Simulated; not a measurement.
# SrC3: one candidate structure, part 2 of 3

Where does SrC3 go from the start given, random cell without symmetry?

DFT PBE, scalar-relativistic, plane waves, PAW.

## 3. Coarse relaxation

input.yaml reads:

```yaml
crystal:
  lattice:
    - [3.5679518967, -1.3865181464, 0.0]
    - [3.5679518967, 1.3865181464, 0.0]
    - [-1.3230961221, 0.0, 4.4533015839]
  atoms:
    - { symbol: Sr, position: [0.0406249056, 0.0406249056, 0.6560228429] }
    - { symbol: C, position: [0.8103349547, 0.8103349547, 0.1061897111] }
    - { symbol: C, position: [0.6352908029, 0.6352908029, 0.194199865] }
    - { symbol: C, position: [0.4271173077, 0.4271173077, 0.114219041] }
basis:
  ecutwfc: 420
kpoints:
  mp_grid: { grid: [6, 6, 4] }
hamiltonian:
  xc: pbe
scf:
  occupations: { method: gaussian, width: 0.1 }
  lower_state_search: "off"
output:
  forces: true
  stress: true
  eigenvalues: true
relax:
  adjacent_minimum: "off"
  f_tol: 0.04
  max_steps: 70
  cell: { stress_tol: 0.4 }
```

Command:

```console
$ dft run input.yaml --threads 1 --pin off --max-ram 2560MiB --backend cpu --events-out ev --progress --plain --runs-dir out
```

Output:

```text
Warning: RAYON_NUM_THREADS=1 ignored (pool sized by the plan → 1); use --threads N
Engine: dft, aarch64-unknown-linux-gnu
Pseudopotentials: kind: paw
Pseudopotential: Sr, paw, valence charge 10, recommended cutoff 420 eV (normal), Sr.paw
Pseudopotential: C, paw, valence charge 4, recommended cutoff 420 eV (normal), C.paw
Functional definition: PBE
  parameter kappa = 0.804
  parameter beta = 0.06672455060314922
  exchange = pbe_x(kappa = kappa, mu = beta*pi^2/3)
  correlation = pbe_c(beta = beta)
Crystal: 4 atoms, lattice volume = 44.061 Å³
Basis set: ecut = 420 eV, 861 PW (Γ), exchange–correlation on 54×54×64 points (8 copies of the dense FFT grid, shifted against one another)
Bands: 15, of which v1, the nominal top of the filled ones, is band 11 counted from 1 (10 counted from 0)
Symmetry: 2 space group operations
Space group: Cm (ITA 8), of the structure as read, at distance tolerance 3.5e-5 Å
k-points: 47 of 144 (time reversal used)
Non-local potential: Sr, projectors of the file, l = 0: 3, l = 1: 2, l = 2: 2
Non-local potential: C, projectors of the file, l = 0: 2, l = 1: 2, l = 2: 1
PAW form: soft (Blöchl's): semilocal exchange-correlation on the pseudo side does not see the compensation charge
PAW one-centre angular grid: Sr, 110 points (default); XC on 64 Gauss nodes
PAW one-centre angular grid: C, 110 points (default); XC on 64 Gauss nodes
Initial density: superposition of atomic densities (neutral atoms: chi_scale 0, normalization atom), corrected by the library's trained network
Initial wavefunctions: pseudopotential atomic-orbital guess
Functional: x = pbe(κ = 0.804, μ = 0.2195149727645171), c = pbe(β = 0.06672455060314922)
SCF iter   1: F=—  HF=-4294.445290 eV  |F-HF|=—  |Δ(HF+E_count)|=         —  Δρ=1.22e-2  dr2=9.09e-2  ethr=1.77e-3  ⟨swp⟩=9.1  Hψ=5026  notcnv=0
preconditioner: auto → none  [metal: Δε(μ)=0.016 eV  Ē_g=14.222 eV  σ=0.100 eV  W_gap=0.09  n_scr=6 (ndim 8)  ℏωp=25.0 eV  f_vac=0.000  D(μ)=1.45/eV (n_scr^D=6)  sad-step TF]
SCF iter   2: F=—  HF=-4294.434669 eV  |F-HF|=—  |Δ(HF+E_count)|=   1.06e-2  Δρ=7.22e-3  dr2=3.80e-2  ethr=4.13e-4  ⟨swp⟩=1.0  Hψ=1083  notcnv=0
SCF iter   3: F=—  HF=-4294.426941 eV  |F-HF|=—  |Δ(HF+E_count)|=   7.73e-3  Δρ=1.85e-3  dr2=2.73e-3  ethr=1.73e-4  ⟨swp⟩=2.6  Hψ=1258  notcnv=0
SCF iter   4: F=—  HF=-4294.426544 eV  |F-HF|=—  |Δ(HF+E_count)|=   3.97e-4  Δρ=6.77e-4  dr2=2.17e-4  ethr=1.24e-5  ⟨swp⟩=2.1  Hψ=937  notcnv=0
SCF iter   5: F=—  HF=-4294.426522 eV  |F-HF|=—  |Δ(HF+E_count)|=   2.19e-5  Δρ=1.82e-4  dr2=1.57e-5  ethr=9.85e-7  ⟨swp⟩=2.0  Hψ=1036  notcnv=0
SCF iter   6: F=—  HF=-4294.426522 eV  |F-HF|=—  |Δ(HF+E_count)|=   2.40e-7  Δρ=4.15e-5  dr2=1.50e-6  ethr=7.14e-8  ⟨swp⟩=2.4  Hψ=1152  notcnv=0  defer=4
SCF iter   7: F=—  HF=-4294.426522 eV  |F-HF|=—  |Δ(HF+E_count)|=   2.17e-7  Δρ=1.18e-5  dr2=1.38e-7  ethr=6.82e-9  ⟨swp⟩=2.0  Hψ=1114  notcnv=0  defer=4
SCF iter   8: F=-4294.426522 eV  HF=-4294.426522 eV  |F-HF|=8.35e-10  |Δ(HF+E_count)|=   2.67e-8  Δρ=2.23e-6  dr2=9.76e-10  ethr=4.55e-10  ⟨swp⟩=6.4  Hψ=3387  notcnv=0
SCF 1 converged in 8 iterations: F = -4294.426522 eV  dr2 = 9.76e-10
relax step   1: F+E_penalty+E_count = -4294.42652197 eV  Δ(F+E_penalty+E_count) = +0.000e0 eV  max|allowed force component| = 2.406e-1 eV/Å  Δτ_max = 0.0000 Å  P = +0.067 GPa  Ω = 44.061 Å³  (8 SCF iters, dr2 threshold 1.00e-7 eV, accepted)
Crystal: 4 atoms, lattice volume = 43.906 Å³
Basis set: ecut = 420 eV, 855 PW (Γ), exchange–correlation on 54×54×64 points (8 copies of the dense FFT grid, shifted against one another)
Initial density: handed on by an earlier stage of this run
Initial wavefunctions: those handed on with the density
iter 1 solved again at ethr=1.04e-4 eV; its pass at ethr=3.10e-3 eV (dr2=2.30e-2 eV) is discarded
SCF iter   1: F=—  HF=-4294.437947 eV  |F-HF|=—  |Δ(HF+E_count)|=         —  Δρ=5.31e-3  dr2=2.30e-2  ethr=1.04e-4  ⟨swp⟩=1.3  Hψ=5174  notcnv=0
preconditioner: auto → none  [metal: Δε(μ)=0.027 eV  Ē_g=14.275 eV  σ=0.100 eV  W_gap=0.15  n_scr=6 (ndim 8)  ℏωp=25.1 eV  f_vac=0.000  D(μ)=1.72/eV (n_scr^D=12)]
SCF iter   2: F=—  HF=-4294.432526 eV  |F-HF|=—  |Δ(HF+E_count)|=   5.42e-3  Δρ=1.45e-3  dr2=1.39e-3  ethr=1.04e-4  ⟨swp⟩=2.3  Hψ=1052  notcnv=0
SCF iter   3: F=—  HF=-4294.432202 eV  |F-HF|=—  |Δ(HF+E_count)|=   3.24e-4  Δρ=6.39e-4  dr2=1.16e-4  ethr=6.32e-6  ⟨swp⟩=2.1  Hψ=1116  notcnv=0
SCF iter   4: F=—  HF=-4294.432191 eV  |F-HF|=—  |Δ(HF+E_count)|=   1.13e-5  Δρ=1.82e-4  dr2=7.47e-6  ethr=5.28e-7  ⟨swp⟩=2.9  Hψ=1251  notcnv=0
SCF iter   5: F=—  HF=-4294.432192 eV  |F-HF|=—  |Δ(HF+E_count)|=   8.32e-7  Δρ=6.07e-5  dr2=1.22e-6  ethr=3.40e-8  ⟨swp⟩=2.9  Hψ=1206  notcnv=0
SCF iter   6: F=-4294.432192 eV  HF=-4294.432192 eV  |F-HF|=1.20e-8  |Δ(HF+E_count)|=   7.41e-8  Δρ=1.31e-5  dr2=3.20e-8  ethr=1.82e-9  ⟨swp⟩=7.3  Hψ=3934  notcnv=0
SCF 2 converged in 6 iterations: F = -4294.432192 eV  dr2 = 3.20e-8
relax step   2: F+E_penalty+E_count = -4294.43219181 eV  Δ(F+E_penalty+E_count) = -5.670e-3 eV  max|allowed force component| = 3.328e-1 eV/Å  Δτ_max = 0.0247 Å  P = +0.555 GPa  Ω = 43.906 Å³  energy of the carried Pulay correction = +3.463e-4 eV  (6 SCF iters, dr2 threshold 4.00e-7 eV, accepted)
Crystal: 4 atoms, lattice volume = 43.968 Å³
iter 1 solved again at ethr=1.97e-4 eV; its pass at ethr=3.10e-3 eV (dr2=4.34e-2 eV) is discarded
SCF iter   1: F=—  HF=-4294.457667 eV  |F-HF|=—  |Δ(HF+E_count)|=         —  Δρ=7.74e-3  dr2=4.28e-2  ethr=1.97e-4  ⟨swp⟩=1.8  Hψ=5444  notcnv=0
preconditioner: auto → Kerker (q_TF=auto, 2.431 Å⁻¹)  [metal: Δε(μ)=0.048 eV  Ē_g=14.306 eV  σ=0.100 eV  W_gap=0.25  n_scr=10 (ndim 8)  ℏωp=25.0 eV  f_vac=0.000  D(μ)=1.75/eV (n_scr^D=16)]
SCF iter   2: F=—  HF=-4294.448986 eV  |F-HF|=—  |Δ(HF+E_count)|=   8.68e-3  Δρ=4.13e-3  dr2=1.51e-2  ethr=1.95e-4  ⟨swp⟩=1.6  Hψ=833  notcnv=0
SCF iter   3: F=—  HF=-4294.444228 eV  |F-HF|=—  |Δ(HF+E_count)|=   4.76e-3  Δρ=1.18e-3  dr2=1.09e-3  ethr=6.86e-5  ⟨swp⟩=2.6  Hψ=1014  notcnv=0
SCF iter   4: F=—  HF=-4294.443970 eV  |F-HF|=—  |Δ(HF+E_count)|=   2.59e-4  Δρ=4.55e-4  dr2=1.71e-4  ethr=4.95e-6  ⟨swp⟩=2.0  Hψ=1008  notcnv=0
SCF iter   5: F=—  HF=-4294.443961 eV  |F-HF|=—  |Δ(HF+E_count)|=   8.34e-6  Δρ=1.33e-4  dr2=7.41e-6  ethr=7.77e-7  ⟨swp⟩=2.1  Hψ=1156  notcnv=0
SCF iter   6: F=—  HF=-4294.443964 eV  |F-HF|=—  |Δ(HF+E_count)|=   3.00e-6  Δρ=3.63e-5  dr2=7.78e-7  ethr=3.37e-8  ⟨swp⟩=2.1  Hψ=1081  notcnv=0
SCF iter   7: F=-4294.443964 eV  HF=-4294.443965 eV  |F-HF|=1.75e-8  |Δ(HF+E_count)|=   1.78e-7  Δρ=1.43e-5  dr2=1.08e-7  ethr=1.82e-9  ⟨swp⟩=7.6  Hψ=4172  notcnv=0
SCF 3 converged in 7 iterations: F = -4294.443964 eV  dr2 = 1.08e-7
relax step   3: F+E_penalty+E_count = -4294.44396450 eV  Δ(F+E_penalty+E_count) = -1.177e-2 eV  max|allowed force component| = 3.304e-1 eV/Å  Δτ_max = 0.0381 Å  P = +1.587 GPa  Ω = 43.968 Å³  energy of the carried Pulay correction = +2.072e-4 eV  (7 SCF iters, dr2 threshold 4.00e-7 eV, accepted)
[... from here on, the SCF cycles and remarks between the steps are left out ...]
relax step   4: F+E_penalty+E_count = -4294.45247961 eV  Δ(F+E_penalty+E_count) = -8.515e-3 eV  max|allowed force component| = 1.959e-1 eV/Å  Δτ_max = 0.0221 Å  P = +0.199 GPa  Ω = 44.700 Å³  energy of the carried Pulay correction = -1.415e-3 eV  (6 SCF iters, dr2 threshold 4.00e-7 eV, accepted)
relax step   5: F+E_penalty+E_count = -4294.45939748 eV  Δ(F+E_penalty+E_count) = -6.918e-3 eV  max|allowed force component| = 3.317e-1 eV/Å  Δτ_max = 0.0181 Å  P = +0.124 GPa  Ω = 45.029 Å³  energy of the carried Pulay correction = -2.135e-3 eV  (6 SCF iters, dr2 threshold 4.00e-7 eV, accepted)
relax step   6: F+E_penalty+E_count = -4294.46886389 eV  Δ(F+E_penalty+E_count) = -9.466e-3 eV  max|allowed force component| = 4.933e-2 eV/Å  Δτ_max = 0.0368 Å  P = +0.009 GPa  Ω = 45.029 Å³  energy of the carried Pulay correction = -2.136e-3 eV  (6 SCF iters, dr2 threshold 4.00e-7 eV, accepted)
relax step   7: F+E_penalty+E_count = -4294.47394710 eV  Δ(F+E_penalty+E_count) = -5.083e-3 eV  max|allowed force component| = 2.865e-1 eV/Å  Δτ_max = 0.0511 Å  P = +0.005 GPa  Ω = 45.125 Å³  energy of the carried Pulay correction = -2.344e-3 eV  (6 SCF iters, dr2 threshold 4.00e-7 eV, accepted)
relax step   8: F+E_penalty+E_count = -4294.47939468 eV  Δ(F+E_penalty+E_count) = -5.448e-3 eV  max|allowed force component| = 7.116e-1 eV/Å  Δτ_max = 0.1203 Å  P = -0.532 GPa  Ω = 45.285 Å³  energy of the carried Pulay correction = -2.692e-3 eV  (7 SCF iters, dr2 threshold 4.00e-7 eV, accepted)
relax step   9: F+E_penalty+E_count = -4294.51413773 eV  Δ(F+E_penalty+E_count) = -3.474e-2 eV  max|allowed force component| = 1.783e-1 eV/Å  Δτ_max = 0.1829 Å  P = +0.953 GPa  Ω = 45.023 Å³  energy of the carried Pulay correction = -2.122e-3 eV  (8 SCF iters, dr2 threshold 4.00e-7 eV, accepted)
relax step  10: F+E_penalty+E_count = -4294.51603542 eV  Δ(F+E_penalty+E_count) = -1.898e-3 eV  max|allowed force component| = 3.055e-2 eV/Å  Δτ_max = 0.0302 Å  P = -0.015 GPa  Ω = 45.449 Å³  energy of the carried Pulay correction = -3.048e-3 eV  (6 SCF iters, dr2 threshold 4.00e-7 eV, accepted)
relax step  11: F+E_penalty+E_count = -4294.45895646 eV  Δ(F+E_penalty+E_count) = +5.708e-2 eV  max|allowed force component| = 1.520e0 eV/Å  Δτ_max = 0.1534 Å  P = -0.784 GPa  Ω = 45.420 Å³  energy of the carried Pulay correction = -2.986e-3 eV  (7 SCF iters, dr2 threshold 4.00e-7 eV, rejected (line search))
relax step  12: F+E_penalty+E_count = -4294.51325196 eV  Δ(F+E_penalty+E_count) = +2.783e-3 eV  max|allowed force component| = 3.279e-1 eV/Å  Δτ_max = 0.0152 Å  P = -0.127 GPa  Ω = 45.455 Å³  energy of the carried Pulay correction = -3.061e-3 eV  (9 SCF iters, rejected (line search))
relax step  13: F+E_penalty+E_count = -4294.51722477 eV  Δ(F+E_penalty+E_count) = -1.189e-3 eV  max|allowed force component| = 1.660e-2 eV/Å  Δτ_max = 0.0048 Å  P = -0.083 GPa  Ω = 45.426 Å³  energy of the carried Pulay correction = -2.998e-3 eV  (7 SCF iters, accepted)
relax step  14: F+E_penalty+E_count = -4294.53320107 eV  Δ(F+E_penalty+E_count) = -1.598e-2 eV  max|allowed force component| = 1.863e-2 eV/Å  Δτ_max = 0.0000 Å  P = +0.299 GPa  Ω = 45.426 Å³  stress off target by 1.07e0 GPa  SCF on the basis re-selected at this cell (its energy is not comparable with the rows above)  (5 SCF iters)
relax step  15: F+E_penalty+E_count = -4294.53578796 eV  Δ(F+E_penalty+E_count) = -2.587e-3 eV  max|allowed force component| = 5.891e-2 eV/Å  Δτ_max = 0.0048 Å  P = -0.122 GPa  Ω = 45.560 Å³  energy of the carried Pulay correction = -2.535e-4 eV  (5 SCF iters, dr2 threshold 4.00e-7 eV, accepted)
relax step  16: F+E_penalty+E_count = -4294.53884037 eV  Δ(F+E_penalty+E_count) = -3.052e-3 eV  max|allowed force component| = 2.477e-2 eV/Å  Δτ_max = 0.0215 Å  P = -0.208 GPa  Ω = 45.611 Å³  energy of the carried Pulay correction = -3.054e-4 eV  (6 SCF iters, dr2 threshold 4.00e-7 eV, accepted)
relax step  17: F+E_penalty+E_count = -4294.53914504 eV  Δ(F+E_penalty+E_count) = -3.047e-4 eV  max|allowed force component| = 8.123e-3 eV/Å  Δτ_max = 0.0065 Å  P = +0.004 GPa  Ω = 45.561 Å³  energy of the carried Pulay correction = -2.042e-4 eV  (5 SCF iters, dr2 threshold 4.00e-7 eV, accepted)
iter 1 solved again at ethr=8.89e-7 eV; its pass at ethr=3.10e-3 eV (dr2=1.96e-4 eV) is discarded
SCF iter   1: F=—  HF=-4294.540667 eV  |F-HF|=—  |Δ(HF+E_count)|=         —  Δρ=1.88e-4  dr2=1.67e-6  ethr=8.89e-7  ⟨swp⟩=3.5  Hψ=6917  notcnv=0
preconditioner: auto → Kerker (q_TF=auto, 2.417 Å⁻¹)  [metal: Δε(μ)=0.022 eV  Ē_g=14.279 eV  σ=0.100 eV  W_gap=0.12  n_scr=12 (ndim 8)  ℏωp=24.6 eV  f_vac=0.000  D(μ)=0.92/eV (n_scr^D=4)]
SCF iter   2: F=—  HF=-4294.540671 eV  |F-HF|=—  |Δ(HF+E_count)|=   4.22e-6  Δρ=1.01e-4  dr2=4.72e-7  ethr=7.57e-9  ⟨swp⟩=2.7  Hψ=1292  notcnv=0
SCF iter   3: F=—  HF=-4294.540674 eV  |F-HF|=—  |Δ(HF+E_count)|=   3.05e-6  Δρ=4.21e-6  dr2=4.17e-9  ethr=2.15e-9  ⟨swp⟩=2.0  Hψ=1116  notcnv=0
SCF iter   4: F=-4294.540674 eV  HF=-4294.540674 eV  |F-HF|=9.09e-13  |Δ(HF+E_count)|=   1.96e-9  Δρ=1.32e-6  dr2=6.83e-10  ethr=1.16e-11  ⟨swp⟩=7.5  Hψ=3477  notcnv=0
SCF 18 converged in 4 iterations: F = -4294.540674 eV  dr2 = 6.83e-10
relax step  18: F+E_penalty+E_count = -4294.54067402 eV  Δ(F+E_penalty+E_count) = -1.529e-3 eV  max|allowed force component| = 7.365e-3 eV/Å  Δτ_max = 0.0000 Å  P = +0.046 GPa  Ω = 45.561 Å³  stress off target by 2.34e-1 GPa  SCF on the basis re-selected at this cell (its energy is not comparable with the rows above)  (4 SCF iters)
basis re-selected at this cell: Δ(F+E_penalty+E_count) = -1.529e-3 eV, ΔP = +0.042 GPa vs the last step (what re-selecting the basis moved, of the pressure what is left beyond the Pulay correction that the steps carried, after the strain that the cell walked since its last selection, with what the two solves' SCF thresholds leave and, on support functions, any second-order correction that the steps lacked; it is no measure of the basis error at this ecutwfc). This SCF's stress stands 2.34e-1 GPa from its target on what of the cell is left free (relax.cell.stress_tol is 4.00e-1 GPa) and its largest allowed force component is 7.36e-3 eV/Å (relax.f_tol is 4.00e-2 eV/Å): within both
SCF converged after 4 iterations
Free energy (F): -4294.540674 eV
Harris-Foulkes:  -4294.540674 eV  (|F-HF|=9.09e-13)
Internal energy: -4294.536050 eV  (E = F + TS)
E sigma→0 (E₀):  -4294.538362 eV
Entropy (-TS):   -0.004624 eV (-1.156 meV/atom)
Fermi energy:    12.572560 eV
--- Per-component energies (eV) ---
  E_band       = -27.182118
  E_kinetic    = 518.039959
  E_local      = -805.721875  (includes V_loc(G=0)·N_el)
  E_nonlocal   = 281.047624
  E_hartree    = 190.700445
  E_xc         = -318.538742
  E_vxc        = -342.360309  (∫ρ·V_xc dr)
  E_paw        = -2991.670233  (= ΣΔE_a)
  E_vpaw       = -59.588442  (= ΣTr[D̂ρ^β])
  E_aug_tail   = 0.000022  (compensation charges beyond the density's cutoff)
  E_ewald      = -1168.393249
  E_smearing   = -0.004624  (= −TS)
  E_closure    = -0.000000  (closes the sum)
  Σ components = -4294.540674   (vs F -4294.540674, Δ=0.00e0)
--- Forces (eV/Å), atoms counted from 1 ---
  atom   1  Sr     0.00013688    -0.00000000    -0.00039786
  atom   2  C      0.00661764    -0.00000000     0.00024012
  atom   3  C      0.00061396    -0.00000000    -0.00024962
  atom   4  C     -0.00736353     0.00000000     0.00040338
  max |Σ_I F_I| component: 4.95e-6 eV/Å
--- Stress (GPa, compression-positive) ---
       -0.050951       0.000000       0.168590
        0.000000       0.054890      -0.000000
        0.168591      -0.000000       0.134385
  P = ⅓ Tr σ = 0.0461 GPa (0.461 kbar)
--- Band table (eV; the first three rows and the last of 47) ---
  k-point 0: bands = ["-23.8756", "-6.1577", "-6.0698", "-5.7298", "-4.5794", "0.1729", "2.2734", "5.5827", "6.9623", "10.8612", "10.9058", "12.8225", "13.6984", "13.7368", "15.1196"]
  k-point 1: bands = ["-23.8711", "-7.2482", "-5.7081", "-4.7170", "-4.5724", "0.0936", "2.3798", "4.7667", "6.9773", "10.6528", "11.2943", "12.3697", "13.2630", "15.0957", "15.3513"]
  k-point 2: bands = ["-23.8666", "-7.6698", "-5.6856", "-4.5655", "-3.9980", "0.0147", "2.5124", "4.0173", "6.9930", "10.4617", "10.8732", "12.8354", "13.6544", "14.8617", "16.4060"]
  k-point 46: bands = ["-23.8277", "-6.7941", "-6.2432", "-4.6007", "-4.5983", "-2.4275", "5.7342", "5.7738", "6.7332", "6.7683", "13.2629", "14.6028", "14.7869", "15.5965", "17.7381"]
--- Relaxed structure (16 steps of the walk, 14 accepted, 2 SCFs on fresh bases) ---
  F+E_penalty+E_count = -4294.54067402 eV   max|allowed force component| = 7.365e-3 eV/Å   (the final SCF, on the basis selected at the relaxed cell)
  cell:  # Å, volume = 45.5615 Å³
    - [3.5676219771856092, -1.4306507174172636, 0.4418585517292858]
    - [3.5676219771856092, 1.4306507174172636, 0.4418585517292858]
    - [-0.7714726808405364, 0.0, 4.367741782894169]
  atoms:
    - { symbol: Sr, position: [0.10331647861425662, 0.10331647861425662, 0.6426822498153434] }
    - { symbol: C, position: [0.7941134935296821, 0.7941134935296821, 0.14810949752022862] }
    - { symbol: C, position: [0.6033504270742945, 0.6033504270742945, 0.14267823667587745] }
    - { symbol: C, position: [0.4125875716817664, 0.4125875716817664, 0.13716147598855064] }
```

Wall time 88 s (1 thread of Arm Neoverse V1, shared host); peak memory 0.34 GiB.

Relaxation path:

| step | E - E(step 1) (eV/cell) | largest force component (eV/Å) | pressure (GPa) | volume (Å³) |
| --- | --- | --- | --- | --- |
| 1 | 0.0000 | 0.2406 | 0.07 | 44.06 |
| 2 | -0.0057 | 0.3328 | 0.56 | 43.91 |
| 3 | -0.0174 | 0.3304 | 1.59 | 43.97 |
| 4 | -0.0260 | 0.1959 | 0.20 | 44.70 |
| 5 | -0.0329 | 0.3317 | 0.12 | 45.03 |
| 6 | -0.0423 | 0.0493 | 0.01 | 45.03 |
| 7 | -0.0474 | 0.2865 | 0.00 | 45.12 |
| 8 | -0.0529 | 0.7116 | -0.53 | 45.28 |
| 9 | -0.0876 | 0.1783 | 0.95 | 45.02 |
| 10 | -0.0895 | 0.0305 | -0.02 | 45.45 |
| 11 | -0.0324 | 1.5197 | -0.78 | 45.42 |
| 12 | -0.0867 | 0.3279 | -0.13 | 45.46 |
| 13 | -0.0907 | 0.0166 | -0.08 | 45.43 |
| 14 | -0.1067 | 0.0186 | 0.30 | 45.43 |
| 15 | -0.1093 | 0.0589 | -0.12 | 45.56 |
| 16 | -0.1123 | 0.0248 | -0.21 | 45.61 |
| 17 | -0.1126 | 0.0081 | 0.00 | 45.56 |
| 18 | -0.1142 | 0.0074 | 0.05 | 45.56 |

Step 1 is the start. Steps 14, 18 each repeat the geometry before them on a plane-wave basis chosen anew, so the energy can jump there without any move. Steps 11, 12 were tried and not accepted.

Lengths and angles in the start's conventional setting:

|  | before | after | change |
| --- | --- | --- | --- |
| a (Å) | 7.136 | 7.190 | +0.8 % |
| b (Å) | 2.773 | 2.861 | +3.2 % |
| c (Å) | 4.646 | 4.435 | -4.5 % |
| β (°) | 106.55 | 92.96 | -12.8 % |
| volume (Å³/atom) | 11.02 | 11.39 | +3.4 % |
| shortest distance (Å) | 1.421 | 1.370 | -3.5 % |
| space group (0.01 Å) | Cm | C2/m | changed |

[end of part 2 of 3]
